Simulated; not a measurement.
**Y2Ta2F: a trial structure relaxed**

Where does this trial cell of Y2Ta2F go when cell and atoms are let free?

Computed with an electronic-structure code (DFT PBE, scalar-relativistic, plane waves, PAW, unless a step's input says otherwise).

### 1 The structure to begin with

It takes space group P4/mmm (No. 123, tetragonal). The conventional cell has a = 4.493 Å, b = 4.493 Å, c = 5.421 Å, α = 90.00°, β = 90.00°, γ = 90.00°. Y (site symmetry mmm) has 4 Ta at 2.51 Å in its first shell of neighbours. Ta (site symmetry 4mm) has 1 F at 1.59 Å in its first shell of neighbours. F (site symmetry 4/mmm) has 2 Ta at 1.59 Å in its first shell of neighbours.

Coordinates:

```
Y Ta F
1.0
     4.49306    0.00000    0.00000
     0.00000    4.49306    0.00000
     0.00000    0.00000    5.42053
Y Ta F
2 2 1
Cartesian
  0.0000 2.2465 2.7103
  2.2465 0.0000 2.7103
  0.0000 0.0000 3.8325
  0.0000 0.0000 1.5880
  0.0000 0.0000 0.0000
```

The cell is invented: random cell by space group and Wyckoff sites (P4/mmm, No. 123). The dimensions are guesses.

### 2 A first look at the guess

File input.yaml:

```yaml
crystal:
  lattice:
    - [4.49305675, 0.0, 0.0]
    - [0.0, 4.49305675, 0.0]
    - [0.0, 0.0, 5.42052619]
  atoms:
    - { symbol: "Y", position: [0.0, 0.5, 0.5] }
    - { symbol: "Y", position: [0.5, 0.0, 0.5] }
    - { symbol: Ta, position: [0.0, 0.0, 0.70703445] }
    - { symbol: Ta, position: [0.0, 0.0, 0.29296555] }
    - { symbol: F, position: [0.0, 0.0, 0.0] }
basis:
  ecutwfc: 420
kpoints:
  mp_grid: { grid: [4, 4, 4] }
hamiltonian:
  xc: pbe
scf:
  occupations: { method: gaussian, width: 0.1 }
  lower_state_search: "off"
output:
  forces: true
  stress: true
  eigenvalues: true
```

Launch:

```console
> dft run input.yaml --threads 1 --pin off --max-ram 2560MiB --backend cpu --events-out ev --progress --plain --runs-dir out
```

Log, cut to the lines that bear on the results:

```text
Warning: RAYON_NUM_THREADS=1 ignored (pool sized by the plan → 1); use --threads N
[...]
Pseudopotentials: kind: paw
Pseudopotential: Y, paw, valence charge 11, recommended cutoff 420 eV (normal), Y.paw
Pseudopotential: Ta, paw, valence charge 13, recommended cutoff 420 eV (normal), Ta.paw
Pseudopotential: F, paw, valence charge 7, recommended cutoff 420 eV (normal), F.paw
Functional definition: PBE
[...]
Crystal: 5 atoms, lattice volume = 109.427 Å³
Basis set: ecut = 420 eV, 2147 PW (Γ), exchange–correlation on 64×64×80 points (8 copies of the dense FFT grid, shifted against one another)
Bands: 33, of which v1, the nominal top of the filled ones, is band 28 counted from 1 (27 counted from 0)
Symmetry: 16 space group operations
[...]
SCF converged after 9 iterations
Free energy (F): -28350.443287 eV
[...]
E sigma→0 (E₀):  -28350.429437 eV
Entropy (-TS):   -0.027700 eV (-5.540 meV/atom)
Fermi energy:    11.924048 eV
[...]
--- Forces (eV/Å), atoms counted from 1 ---
  atom   1  Y      0.00000000    -0.00000000     0.00000000
  atom   2  Y      0.00000000     0.00000000     0.00000000
  atom   3  Ta     0.00000000     0.00000000   -13.54615456
  atom   4  Ta     0.00000000     0.00000000    13.54615456
  atom   5  F     -0.00000000    -0.00000000     0.00000000
[...]
--- Stress (GPa, compression-positive) ---
       42.215279       0.000000       0.000000
        0.000000      42.215279       0.000000
        0.000000       0.000000     132.501946
  P = ⅓ Tr σ = 72.3108 GPa (723.108 kbar)
--- Band table (eV; the first three rows and the last of 18) ---
[...]
```

Run time: 8.9 s. Hardware: 1 thread of Intel Xeon at 2.50GHz (Skylake/Cascade Lake), shared host; peak memory 0.41 GiB.

Read-out: pressure 72.3 GPa, largest force 13.55 eV/Å, gap on this mesh none (metal). A cheap, loose relaxation comes first.

### 3 Spin check on a coarse mesh

input.yaml: that of step 2 with these lines changed.

```diff
@@ -8,4 +8,4 @@
     - { symbol: "Y", position: [0.5, 0.0, 0.5] }
-    - { symbol: Ta, position: [0.0, 0.0, 0.70703445] }
-    - { symbol: Ta, position: [0.0, 0.0, 0.29296555] }
+    - { symbol: Ta, position: [0.0, 0.0, 0.70703445], spin: 1.0 }
+    - { symbol: Ta, position: [0.0, 0.0, 0.29296555], spin: 1.0 }
     - { symbol: F, position: [0.0, 0.0, 0.0] }
@@ -24 +24,4 @@
   eigenvalues: true
+  populations: true
+magnetization:
+  spin_polarized: true
```

Launch:

```console
> dft run input.yaml --threads 1 --pin off --max-ram 2560MiB --backend cpu --events-out ev --progress --plain --runs-dir out
```

Log, cut to the lines that bear on the results:

```text
[...]
SCF converged after 23 iterations
Magnetization: 0.1189 μB (27.5595 up, 27.4405 down)
Absolute magnetization: 0.1240 μB (∫|ρ↑−ρ↓|, with the PAW one-centre terms)
Spin contamination: 0.0105 ħ² per cell (⟨S²⟩ above its minimum at these occupations)
[...]
        0.000000      42.251574       0.000000
        0.000000       0.000000     132.519509
  P = ⅓ Tr σ = 72.3409 GPa (723.409 kbar)
--- Band table (eV; the first three rows and the last of 36) ---
[...]
--- Löwdin populations: 5 sites ---
  site symbol       q [e]    m [muB]
     0      Y     11.2088     0.0552
     1      Y     11.2088     0.0552
     2     Ta     12.7163     0.0032
     3     Ta     12.7163     0.0032
     4      F      6.9651    -0.0003
  spilling = 0.003355 (of n_electrons = 55.000000)
```

It took 50 s on 1 thread of Intel Xeon at 2.50GHz (Skylake/Cascade Lake), shared host; peak memory 0.46 GiB.

Per atom:

```csv
atom,moment in the atom's sphere (μB),Löwdin electrons
Y1,0.01,11.21
Y2,0.01,11.21
Ta3,0.00,12.72
Ta4,0.00,12.72
F5,0.00,6.97
```

The Löwdin counts miss 0.18 of the 55 electrons, which the atomic orbitals do not span, so they are no charges.

The same cell is solved with trial moments on Ta. The largest site moment that stays is 0.01 μB and the cell's total 0.12 μB. The workflow keeps spin only above 0.25 μB on a site, so the next run goes without spin.

(Part 1 of 3 ends here.)
